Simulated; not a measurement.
# Zr2H3: properties of a relaxed candidate, part 2 of 3

Aim: for this structure of Zr2H3, compute bands, density of states and charges, tighten the relaxation and compute its phonons.

DFT PBE, scalar-relativistic, plane waves, PAW.

## 3. A stricter relaxation, on the response runs' mesh and smearing

input.yaml

```yaml
crystal:
  lattice:
    - [1.6600279102, 0.9584175775, 11.4231901986]
    - [-1.6600279102, 0.9584175775, 11.4231901986]
    - [0.0, -1.9168351049, 11.4231902028]
  atoms:
    - { symbol: Zr, position: [0.369799, 0.369799, 0.369799] }
    - { symbol: Zr, position: [0.542688, 0.542688, 0.542688] }
    - { symbol: Zr, position: [0.123718, 0.123718, 0.123718] }
    - { symbol: Zr, position: [0.962006, 0.962006, 0.962006] }
    - { symbol: H, position: [0.432712, 0.432712, 0.432712] }
    - { symbol: H, position: [0.897709, 0.897709, 0.897709] }
    - { symbol: H, position: [0.80926, 0.80926, 0.80926] }
    - { symbol: H, position: [0.18552, 0.18552, 0.18552] }
    - { symbol: H, position: [0.061993, 0.061993, 0.061993] }
    - { symbol: H, position: [0.603366, 0.603366, 0.603366] }
basis:
  ecutwfc: 420
kpoints:
  mp_grid: { grid: [12, 12, 12] }
hamiltonian:
  xc: pbe
scf:
  occupations: { method: fermi_dirac, width: 0.15 }
output:
  forces: true
  stress: true
  eigenvalues: true
relax:
  adjacent_minimum: "off"
  f_tol: 0.001
  max_steps: 60
  cell: { stress_tol: 0.01 }
```

Started as:

```bash
dft run input.yaml --threads 4 --pin off --max-ram 8192MiB --backend cpu --events-out ev --progress --plain --runs-dir out
```

What it wrote:

```text
Warning: RAYON_NUM_THREADS=4 ignored (pool sized by the plan → 4); use --threads N
basis.fft_grid_basis auto: the FFT boxes are laid along the combinations [[1, 0, -1], [0, 1, -1], [0, 0, 1]] of the cell's own vectors, 3.320, 3.320 and 11.583 Å long. The dense box has 24×24×80 points. Along the cell's own vectors, as sized, it would have 80×80×80, 11.11 times as many. Of the 6 symmetry operations that the crystal satisfies within crystal.symmetry.tolerance (time reversal apart; of a slab, those that keep its plane) the dense box along the cell's own vectors carries 6, and the one as laid loses 4 of those. basis.fft_grid_basis: typed keeps the cell's own vectors: state it where this run's energies or levels are differenced outside the engine with another run's, or held beside a run that keeps those vectors.
band count auto-derived: 38 (N_el = 54.0; filled up to band 27; 37 by the electrons, moments and atoms)
Engine: dft, aarch64-unknown-linux-gnu
Pseudopotentials: kind: paw
Pseudopotential: Zr, paw, valence charge 12, recommended cutoff 420 eV (normal), Zr.paw
Pseudopotential: H, paw, valence charge 1, recommended cutoff 420 eV (normal), H.paw
Functional definition: PBE
  parameter kappa = 0.804
  parameter beta = 0.06672455060314922
  exchange = pbe_x(kappa = kappa, mu = beta*pi^2/3)
  correlation = pbe_c(beta = beta)
Crystal: 10 atoms, lattice volume = 109.046 Å³
Basis set: ecut = 420 eV, 2157 PW (Γ), FFT grids on a1−a3, a2−a3, a3, exchange–correlation on 48×48×160 points (8 copies of the dense FFT grid, shifted against one another)
Bands: 38, of which v1, the nominal top of the filled ones, is band 27 counted from 1 (26 counted from 0)
Symmetry: 6 space group operations
Space group: R3m (ITA 160), of the structure as read, at distance tolerance 4.8e-5 Å
k-points: 189 of 1728 (time reversal used)
Non-local potential: Zr, projectors of the file, l = 0: 3, l = 1: 2, l = 2: 2, l = 3: 2
Non-local potential: H, projectors of the file, l = 0: 2, l = 1: 1
PAW form: soft (Blöchl's): semilocal exchange-correlation on the pseudo side does not see the compensation charge
PAW one-centre angular grid: Zr, 590 points (default); XC on 64 Gauss nodes
PAW one-centre angular grid: H, 110 points (default); XC on 64 Gauss nodes
Initial density: superposition of atomic densities (neutral atoms: chi_scale 0, normalization atom), corrected by the library's trained network
Initial wavefunctions: pseudopotential atomic-orbital guess
Functional: x = pbe(κ = 0.804, μ = 0.2195149727645171), c = pbe(β = 0.06672455060314922)
SCF iter   1: F=—  HF=-16835.198761 eV  |F-HF|=—  |Δ(HF+E_count)|=         —  Δρ=5.53e-3  dr2=1.03e-1  ethr=1.77e-3  ⟨swp⟩=5.4  Hψ=28075  notcnv=0
preconditioner: auto → Kerker (q_TF=auto, 2.427 Å⁻¹)  [metal: Δε(μ)=0.004 eV  Ē_g=6.017 eV  σ=0.150 eV  W_gap=0.01  n_scr=32 (ndim 8)  ℏωp=16.7 eV  f_vac=0.000  D(μ)=3.73/eV (n_scr^D=32)]
SCF iter   2: F=—  HF=-16835.191100 eV  |F-HF|=—  |Δ(HF+E_count)|=   7.66e-3  Δρ=3.37e-3  dr2=3.77e-2  ethr=1.90e-4  ⟨swp⟩=1.0  Hψ=8695  notcnv=0
SCF iter   3: F=—  HF=-16835.186897 eV  |F-HF|=—  |Δ(HF+E_count)|=   4.20e-3  Δρ=5.92e-4  dr2=1.18e-3  ethr=6.98e-5  ⟨swp⟩=1.1  Hψ=7208  notcnv=0
SCF iter   4: F=—  HF=-16835.186759 eV  |F-HF|=—  |Δ(HF+E_count)|=   1.38e-4  Δρ=1.27e-4  dr2=2.45e-5  ethr=2.19e-6  ⟨swp⟩=2.3  Hψ=8592  notcnv=0
SCF iter   5: F=—  HF=-16835.186751 eV  |F-HF|=—  |Δ(HF+E_count)|=   7.63e-6  Δρ=3.47e-5  dr2=2.21e-6  ethr=4.54e-8  ⟨swp⟩=2.3  Hψ=10553  notcnv=0
SCF iter   6: F=—  HF=-16835.186751 eV  |F-HF|=—  |Δ(HF+E_count)|=   1.65e-7  Δρ=7.22e-6  dr2=1.03e-7  ethr=4.10e-9  ⟨swp⟩=2.0  Hψ=9503  notcnv=0
SCF iter   7: F=-16835.186751 eV  HF=-16835.186751 eV  |F-HF|=5.24e-9  |Δ(HF+E_count)|=   9.49e-9  Δρ=1.63e-6  dr2=7.83e-9  ethr=1.85e-10  ⟨swp⟩=4.9  Hψ=21462  notcnv=0
SCF 1 converged in 7 iterations: F = -16835.186751 eV  dr2 = 7.83e-9
relax step   1: F+E_penalty+E_count = -16835.18675078 eV  Δ(F+E_penalty+E_count) = +0.000e0 eV  max|allowed force component| = 1.192e-1 eV/Å  Δτ_max = 0.0000 Å  P = +0.163 GPa  Ω = 109.046 Å³  (7 SCF iters, dr2 threshold 1.00e-7 eV, accepted)
Crystal: 10 atoms, lattice volume = 111.071 Å³
Basis set: ecut = 420 eV, 2211 PW (Γ), FFT grids on a1−a3, a2−a3, a3, exchange–correlation on 48×48×160 points (8 copies of the dense FFT grid, shifted against one another)
Initial density: handed on by an earlier stage of this run
Initial wavefunctions: those handed on with the density
iter 1 solved again at ethr=2.13e-3 eV; its pass at ethr=3.10e-3 eV (dr2=1.15e0 eV) is discarded
SCF iter   1: F=—  HF=-16835.169362 eV  |F-HF|=—  |Δ(HF+E_count)|=         —  Δρ=9.13e-3  dr2=1.07e0  ethr=2.13e-3  ⟨swp⟩=1.0  Hψ=34936  notcnv=0
preconditioner: auto → Kerker (q_TF=auto, 2.419 Å⁻¹)  [metal: Δε(μ)=0.011 eV  Ē_g=5.958 eV  σ=0.150 eV  W_gap=0.02  n_scr=32 (ndim 8)  ℏωp=16.5 eV  f_vac=0.000  D(μ)=5.07/eV (n_scr^D=52)]
SCF iter   2: F=—  HF=-16835.126131 eV  |F-HF|=—  |Δ(HF+E_count)|=   4.32e-2  Δρ=4.80e-3  dr2=2.93e-1  ethr=1.98e-3  ⟨swp⟩=1.0  Hψ=7182  notcnv=0
SCF iter   3: F=—  HF=-16835.105257 eV  |F-HF|=—  |Δ(HF+E_count)|=   2.09e-2  Δρ=8.47e-4  dr2=3.44e-3  ethr=5.43e-4  ⟨swp⟩=1.0  Hψ=7182  notcnv=0
SCF iter   4: F=—  HF=-16835.104478 eV  |F-HF|=—  |Δ(HF+E_count)|=   7.79e-4  Δρ=2.42e-4  dr2=3.46e-4  ethr=6.36e-6  ⟨swp⟩=2.0  Hψ=9420  notcnv=0
SCF iter   5: F=—  HF=-16835.104444 eV  |F-HF|=—  |Δ(HF+E_count)|=   3.38e-5  Δρ=5.74e-5  dr2=9.62e-6  ethr=6.40e-7  ⟨swp⟩=1.1  Hψ=7195  notcnv=0
SCF iter   6: F=-16835.104442 eV  HF=-16835.104443 eV  |F-HF|=1.63e-7  |Δ(HF+E_count)|=   1.30e-6  Δρ=1.37e-5  dr2=3.64e-7  ethr=1.64e-9  ⟨swp⟩=6.8  Hψ=30042  notcnv=0
SCF 2 converged in 6 iterations: F = -16835.104442 eV  dr2 = 3.64e-7
relax step   2: F+E_penalty+E_count = -16835.10444245 eV  Δ(F+E_penalty+E_count) = +8.231e-2 eV  max|allowed force component| = 8.418e-1 eV/Å  Δτ_max = 0.0952 Å  P = -1.385 GPa  Ω = 111.071 Å³  energy of the carried Pulay correction = -1.424e-3 eV  (6 SCF iters, dr2 threshold 8.88e-7 eV, rejected (line search))
Crystal: 10 atoms, lattice volume = 109.304 Å³
iter 1 solved again at ethr=1.18e-3 eV; its pass at ethr=3.10e-3 eV (dr2=6.38e-1 eV) is discarded
SCF iter   1: F=—  HF=-16835.235998 eV  |F-HF|=—  |Δ(HF+E_count)|=         —  Δρ=7.65e-3  dr2=6.90e-1  ethr=1.18e-3  ⟨swp⟩=1.0  Hψ=34046  notcnv=0
preconditioner: auto → Kerker (q_TF=auto, 2.426 Å⁻¹)  [metal: Δε(μ)=0.010 eV  Ē_g=5.986 eV  σ=0.150 eV  W_gap=0.02  n_scr=32 (ndim 8)  ℏωp=16.7 eV  f_vac=0.000  D(μ)=3.70/eV (n_scr^D=32)]
SCF iter   2: F=—  HF=-16835.205960 eV  |F-HF|=—  |Δ(HF+E_count)|=   3.00e-2  Δρ=4.34e-3  dr2=2.34e-1  ethr=1.18e-3  ⟨swp⟩=1.0  Hψ=7182  notcnv=0
SCF iter   3: F=—  HF=-16835.188296 eV  |F-HF|=—  |Δ(HF+E_count)|=   1.77e-2  Δρ=7.32e-4  dr2=1.89e-3  ethr=4.33e-4  ⟨swp⟩=1.0  Hψ=7189  notcnv=0
SCF iter   4: F=—  HF=-16835.187909 eV  |F-HF|=—  |Δ(HF+E_count)|=   3.88e-4  Δρ=1.96e-4  dr2=1.88e-4  ethr=3.51e-6  ⟨swp⟩=2.0  Hψ=9270  notcnv=0
SCF iter   5: F=—  HF=-16835.187874 eV  |F-HF|=—  |Δ(HF+E_count)|=   3.43e-5  Δρ=5.01e-5  dr2=9.44e-6  ethr=3.48e-7  ⟨swp⟩=2.0  Hψ=8847  notcnv=0
SCF iter   6: F=—  HF=-16835.187866 eV  |F-HF|=—  |Δ(HF+E_count)|=   8.41e-6  Δρ=1.17e-5  dr2=4.07e-7  ethr=1.75e-8  ⟨swp⟩=1.2  Hψ=7251  notcnv=0
SCF iter   7: F=—  HF=-16835.187866 eV  |F-HF|=—  |Δ(HF+E_count)|=   3.58e-7  Δρ=2.49e-6  dr2=1.40e-8  ethr=7.54e-10  ⟨swp⟩=2.4  Hψ=8734  notcnv=0
SCF iter   8: F=—  HF=-16835.187866 eV  |F-HF|=—  |Δ(HF+E_count)|=  8.51e-10  Δρ=6.02e-7  dr2=6.17e-10  ethr=2.59e-11  ⟨swp⟩=2.0  Hψ=9547  notcnv=0
SCF iter   9: F=—  HF=-16835.187866 eV  |F-HF|=—  |Δ(HF+E_count)|=  5.82e-11  Δρ=1.44e-7  dr2=7.12e-11  ethr=1.14e-12  ⟨swp⟩=2.1  Hψ=11728  notcnv=0
SCF iter  10: F=-16835.187866 eV  HF=-16835.187866 eV  |F-HF|=3.64e-12  |Δ(HF+E_count)|=    0.00e0  Δρ=2.99e-8  dr2=2.02e-12  ethr=1.00e-12  ⟨swp⟩=4.8  Hψ=28692  notcnv=0
SCF 3 converged in 10 iterations: F = -16835.187866 eV  dr2 = 2.02e-12
relax step   3: F+E_penalty+E_count = -16835.18786624 eV  Δ(F+E_penalty+E_count) = -1.115e-3 eV  max|allowed force component| = 2.050e-2 eV/Å  Δτ_max = 0.0101 Å  P = -0.067 GPa  Ω = 109.304 Å³  energy of the carried Pulay correction = -1.830e-4 eV  (10 SCF iters, accepted)
[... 12 lines left out ...]
relax step   4: F+E_penalty+E_count = -16835.18797820 eV  Δ(F+E_penalty+E_count) = -1.120e-4 eV  max|allowed force component| = 1.584e-2 eV/Å  Δτ_max = 0.0070 Å  P = +0.030 GPa  Ω = 109.233 Å³  energy of the carried Pulay correction = -1.328e-4 eV  (6 SCF iters, dr2 threshold 2.81e-8 eV, accepted)
[... 11 lines left out ...]
relax step   5: F+E_penalty+E_count = -16835.18799154 eV  Δ(F+E_penalty+E_count) = -1.334e-5 eV  max|allowed force component| = 1.205e-3 eV/Å  Δτ_max = 0.0013 Å  P = +0.009 GPa  Ω = 109.256 Å³  energy of the carried Pulay correction = -1.489e-4 eV  (6 SCF iters, dr2 threshold 1.57e-8 eV, accepted)
[... 11 lines left out ...]
relax step   6: F+E_penalty+E_count = -16835.18798610 eV  Δ(F+E_penalty+E_count) = +5.446e-6 eV  max|allowed force component| = 1.969e-4 eV/Å  Δτ_max = 0.0004 Å  P = -0.003 GPa  Ω = 109.265 Å³  energy of the carried Pulay correction = -1.550e-4 eV  (6 SCF iters, dr2 threshold 9.07e-11 eV, accepted)
Initial wavefunctions: pseudopotential atomic-orbital guess (no wavefunctions were taken with the density)
iter 1 solved again at ethr=1.94e-8 eV; its pass at ethr=3.10e-3 eV (dr2=1.05e-5 eV) is discarded
SCF iter   1: F=—  HF=-16835.188155 eV  |F-HF|=—  |Δ(HF+E_count)|=         —  Δρ=1.92e-5  dr2=1.30e-8  ethr=1.94e-8  ⟨swp⟩=3.4  Hψ=47350  notcnv=0
preconditioner: auto → Kerker (q_TF=auto, 2.426 Å⁻¹)  [metal: Δε(μ)=0.003 eV  Ē_g=5.996 eV  σ=0.150 eV  W_gap=0.01  n_scr=32 (ndim 8)  ℏωp=16.7 eV  f_vac=0.000  D(μ)=3.94/eV (n_scr^D=38)]
SCF iter   2: F=—  HF=-16835.188148 eV  |F-HF|=—  |Δ(HF+E_count)|=   6.71e-6  Δρ=9.76e-6  dr2=3.29e-9  ethr=2.41e-11  ⟨swp⟩=2.5  Hψ=12994  notcnv=0
SCF iter   3: F=—  HF=-16835.188149 eV  |F-HF|=—  |Δ(HF+E_count)|=   3.63e-7  Δρ=9.20e-7  dr2=5.45e-11  ethr=6.08e-12  ⟨swp⟩=2.0  Hψ=8393  notcnv=0
SCF iter   4: F=—  HF=-16835.188149 eV  |F-HF|=—  |Δ(HF+E_count)|=   2.83e-9  Δρ=1.37e-7  dr2=8.58e-12  ethr=1.00e-12  ⟨swp⟩=1.0  Hψ=7182  notcnv=0
iter 5 did not close the SCF: its close was put off for the readings that it lacked (scf_convergence_deferred on its scf_iter line)
SCF iter   5: F=-16835.188149 eV  HF=-16835.188149 eV  |F-HF|=0.00e0  |Δ(HF+E_count)|=  1.46e-11  Δρ=3.33e-8  dr2=7.06e-13  ethr=1.00e-12  ⟨swp⟩=1.0  Hψ=7182  notcnv=0
iter 6 did not close the SCF: its close was put off for the readings that it lacked (scf_convergence_deferred on its scf_iter line)
SCF iter   6: F=-16835.188149 eV  HF=-16835.188149 eV  |F-HF|=0.00e0  |Δ(HF+E_count)|=    0.00e0  Δρ=1.19e-8  dr2=1.14e-13  ethr=1.00e-12  ⟨swp⟩=1.0  Hψ=7182  notcnv=0
iter 7 did not close the SCF: its close was put off for the readings that it lacked (scf_convergence_deferred on its scf_iter line)
SCF iter   7: F=-16835.188149 eV  HF=-16835.188149 eV  |F-HF|=0.00e0  |Δ(HF+E_count)|=    0.00e0  Δρ=3.47e-9  dr2=1.16e-14  ethr=1.00e-12  ⟨swp⟩=1.0  Hψ=7182  notcnv=0
iter 8 did not close the SCF: its close was put off for the readings that it lacked (scf_convergence_deferred on its scf_iter line)
SCF iter   8: F=-16835.188149 eV  HF=-16835.188149 eV  |F-HF|=3.64e-12  |Δ(HF+E_count)|=  3.64e-12  Δρ=1.43e-9  dr2=1.80e-15  ethr=1.00e-12  ⟨swp⟩=1.0  Hψ=7182  notcnv=0
SCF iter   9: F=-16835.188149 eV  HF=-16835.188149 eV  |F-HF|=0.00e0  |Δ(HF+E_count)|=  3.64e-12  Δρ=1.58e-10  dr2=1.91e-17  ethr=1.00e-12  ⟨swp⟩=2.0  Hψ=20172  notcnv=0
SCF 7 converged in 9 iterations: F = -16835.188149 eV  dr2 = 1.91e-17
relax step   7: F+E_penalty+E_count = -16835.18814856 eV  Δ(F+E_penalty+E_count) = -1.625e-4 eV  max|allowed force component| = 2.080e-4 eV/Å  Δτ_max = 0.0000 Å  P = -0.002 GPa  Ω = 109.265 Å³  stress off target by 2.59e-3 GPa  SCF on the basis re-selected at this cell (its energy is not comparable with the rows above)  (9 SCF iters)
basis re-selected at this cell: Δ(F+E_penalty+E_count) = -1.625e-4 eV, ΔP = +0.001 GPa vs the last step (what re-selecting the basis moved, of the pressure what is left beyond the Pulay correction that the steps carried, after the strain that the cell walked since its last selection, with what the two solves' SCF thresholds leave and, on support functions, any second-order correction that the steps lacked; it is no measure of the basis error at this ecutwfc). This SCF's stress stands 2.59e-3 GPa from its target on what of the cell is left free (relax.cell.stress_tol is 1.00e-2 GPa) and its largest allowed force component is 2.08e-4 eV/Å (relax.f_tol is 1.00e-3 eV/Å): within both
SCF converged after 9 iterations
Free energy (F): -16835.188149 eV
Harris-Foulkes:  -16835.188149 eV  (|F-HF|=0.00e0)
Internal energy: -16834.884064 eV  (E = F + TS)
E sigma→0 (E₀):  -16835.036106 eV
Entropy (-TS):   -0.304084 eV (-30.408 meV/atom)
Fermi energy:    12.475270 eV
--- Per-component energies (eV) ---
  E_band       = -446.108946
  E_kinetic    = 1418.044880
  E_local      = -2679.162589  (includes V_loc(G=0)·N_el)
  E_nonlocal   = 325.329876
  E_hartree    = 826.148234
  E_xc         = -704.205597
  E_vxc        = -838.443361  (∫ρ·V_xc dr)
  E_paw        = -11818.308911  (= ΣΔE_a)
  E_vpaw       = -324.166908  (= ΣTr[D̂ρ^β])
  E_aug_tail   = -0.007313  (compensation charges beyond the density's cutoff)
  E_ewald      = -4202.722644
  E_smearing   = -0.304084  (= −TS)
  E_closure    = 0.000000  (closes the sum)
  Σ components = -16835.188149   (vs F -16835.188149, Δ=0.00e0)
--- Forces (eV/Å), atoms counted from 1 ---
  atom   1  Zr     0.00000000     0.00000000     0.00008683
  atom   2  Zr     0.00000000     0.00000000     0.00018469
  atom   3  Zr     0.00000000     0.00000000     0.00003530
  atom   4  Zr     0.00000000    -0.00000000    -0.00020800
  atom   5  H      0.00000000     0.00000000     0.00013270
  atom   6  H      0.00000000     0.00000000     0.00010046
  atom   7  H      0.00000000     0.00000000     0.00002837
  atom   8  H      0.00000000    -0.00000000    -0.00003152
  atom   9  H      0.00000000    -0.00000000    -0.00014408
  atom  10  H      0.00000000    -0.00000000    -0.00018473
  max |Σ_I F_I| component: 2.35e-8 eV/Å
--- Stress (GPa, compression-positive) ---
       -0.002594      -0.000000       0.000000
       -0.000000      -0.002594       0.000000
        0.000000       0.000000       0.000407
  P = ⅓ Tr σ = -0.0016 GPa (-0.016 kbar)
--- Band table (eV; the first three rows and the last of 189) ---
  k-point 0: bands = ["-36.7079", "-36.5136", "-36.4217", "-36.3505", "-14.9457", "-14.6664", "-14.6236", "-14.4855", "-14.4855", "-14.2626", "-14.2626", "-14.2242", "-14.1711", "-14.1711", "-14.0787", "-14.0787", "3.3758", "4.4314", "5.5797", "6.2473", "8.3136", "9.5638", "11.0273", "12.5431", "12.5905", "12.5905", "12.9171", "12.9171", "13.1185", "13.1185", "13.3290", "13.3290", "13.5032", "14.8061", "14.8061", "15.2767", "15.2767", "15.5268"]
  k-point 1: bands = ["-36.7034", "-36.5091", "-36.4167", "-36.3474", "-14.9321", "-14.6653", "-14.6237", "-14.5217", "-14.4946", "-14.3054", "-14.2717", "-14.2500", "-14.1853", "-14.1809", "-14.1138", "-14.0856", "3.5338", "4.5639", "5.6966", "6.3536", "8.1878", "9.3653", "10.9306", "12.0280", "12.4200", "12.7393", "12.7624", "12.8811", "13.0667", "13.2211", "13.2589", "13.4486", "14.1564", "14.7266", "14.8508", "15.0705", "15.1632", "15.6003"]
  k-point 2: bands = ["-36.6910", "-36.4969", "-36.4029", "-36.3390", "-14.8946", "-14.6863", "-14.6519", "-14.5729", "-14.5194", "-14.4174", "-14.3359", "-14.2963", "-14.2307", "-14.2074", "-14.1820", "-14.1047", "3.9770", "4.9198", "5.9905", "6.6331", "7.8841", "8.8380", "10.6785", "11.6317", "12.0148", "12.2013", "12.7798", "13.0929", "13.1354", "13.4665", "13.6141", "13.7846", "13.8172", "14.6679", "14.7724", "15.0568", "15.5556", "15.7761"]
  k-point 188: bands = ["-36.7079", "-36.5137", "-36.4216", "-36.3506", "-14.9122", "-14.7845", "-14.5208", "-14.4855", "-14.4855", "-14.2627", "-14.2627", "-14.2427", "-14.1710", "-14.1710", "-14.0788", "-14.0788", "3.4521", "4.2254", "5.9633", "6.0185", "8.2390", "9.6650", "11.3205", "11.7372", "12.5885", "12.5885", "12.8736", "12.8736", "13.1529", "13.1529", "13.3770", "13.3770", "14.2393", "14.7349", "14.7349", "15.1181", "15.1181", "15.7987"]
--- Relaxed structure (6 steps of the walk, 5 accepted, 1 SCFs on fresh bases) ---
  F+E_penalty+E_count = -16835.18814856 eV   max|allowed force component| = 2.080e-4 eV/Å   (the final SCF, on the basis selected at the relaxed cell)
  cell:  # Å, volume = 109.2646 Å³
    - [1.6618115340822575, 0.9594473532355892, 11.421554349730608]
    - [-1.6618115340822575, 0.9594473532355892, 11.421554349730608]
    - [1.030292600749026e-34, -1.9188946563988614, 11.421554353936843]
  atoms:
    - { symbol: Zr, position: [0.3700152491694817, 0.3700152491694817, 0.37001524916948175] }
    - { symbol: Zr, position: [0.5428782163152619, 0.5428782163152619, 0.5428782163152619] }
    - { symbol: Zr, position: [0.12367832628983254, 0.12367832628983254, 0.12367832628983252] }
    - { symbol: Zr, position: [0.9617803405640748, 0.9617803405640748, 0.9617803405640747] }
    - { symbol: H, position: [0.4327863524195226, 0.4327863524195226, 0.4327863524195227] }
    - { symbol: H, position: [0.8977828418775667, 0.8977828418775667, 0.8977828418775669] }
    - { symbol: H, position: [0.8087676834397354, 0.8087676834397354, 0.8087676834397354] }
    - { symbol: H, position: [0.18563019932641736, 0.18563019932641736, 0.1856301993264174] }
    - { symbol: H, position: [0.06192872092880964, 0.06192872092880964, 0.06192872092880964] }
    - { symbol: H, position: [0.6035230696692968, 0.6035230696692968, 0.6035230696692968] }
```

It took 1.7 min on 4 threads of Arm Neoverse V2, shared host; peak memory 0.87 GiB.

Step by step:

```
step  energy from step 1 (eV/cell)  largest force component (eV/Å)  pressure (GPa)  volume (Å³)
   1                        0.0000                          0.1192            0.16       109.05
   2                        0.0823                          0.8418           -1.39       111.07
   3                       -0.0011                          0.0205           -0.07       109.30
   4                       -0.0012                          0.0158            0.03       109.23
   5                       -0.0012                          0.0012            0.01       109.26
   6                       -0.0012                          0.0002            0.00       109.26
   7                       -0.0014                          0.0002            0.00       109.26
```

Step 1 is the start. Step 7 repeats the geometry before it on a plane-wave basis chosen anew for that cell, so its energy need not be comparable with the rows above. Step 2 was tried and not accepted.

Lengths and angles in the start's conventional setting:

|  | before | after | change |
| --- | --- | --- | --- |
| a (Å) | 3.320 | 3.324 | +0.1 % |
| b (Å) | 3.320 | 3.324 | +0.1 % |
| c (Å) | 34.270 | 34.265 | 0.0 % |
| volume (Å³/atom) | 10.90 | 10.93 | +0.2 % |
| shortest distance (Å) | 2.023 | 2.020 | -0.1 % |
| space group (0.01 Å) | R3m | R3m | same |

Forces and stress were held to the start's 6 operations: a distortion of lower symmetry was not tested.

(Continued in part 3 of 3.)
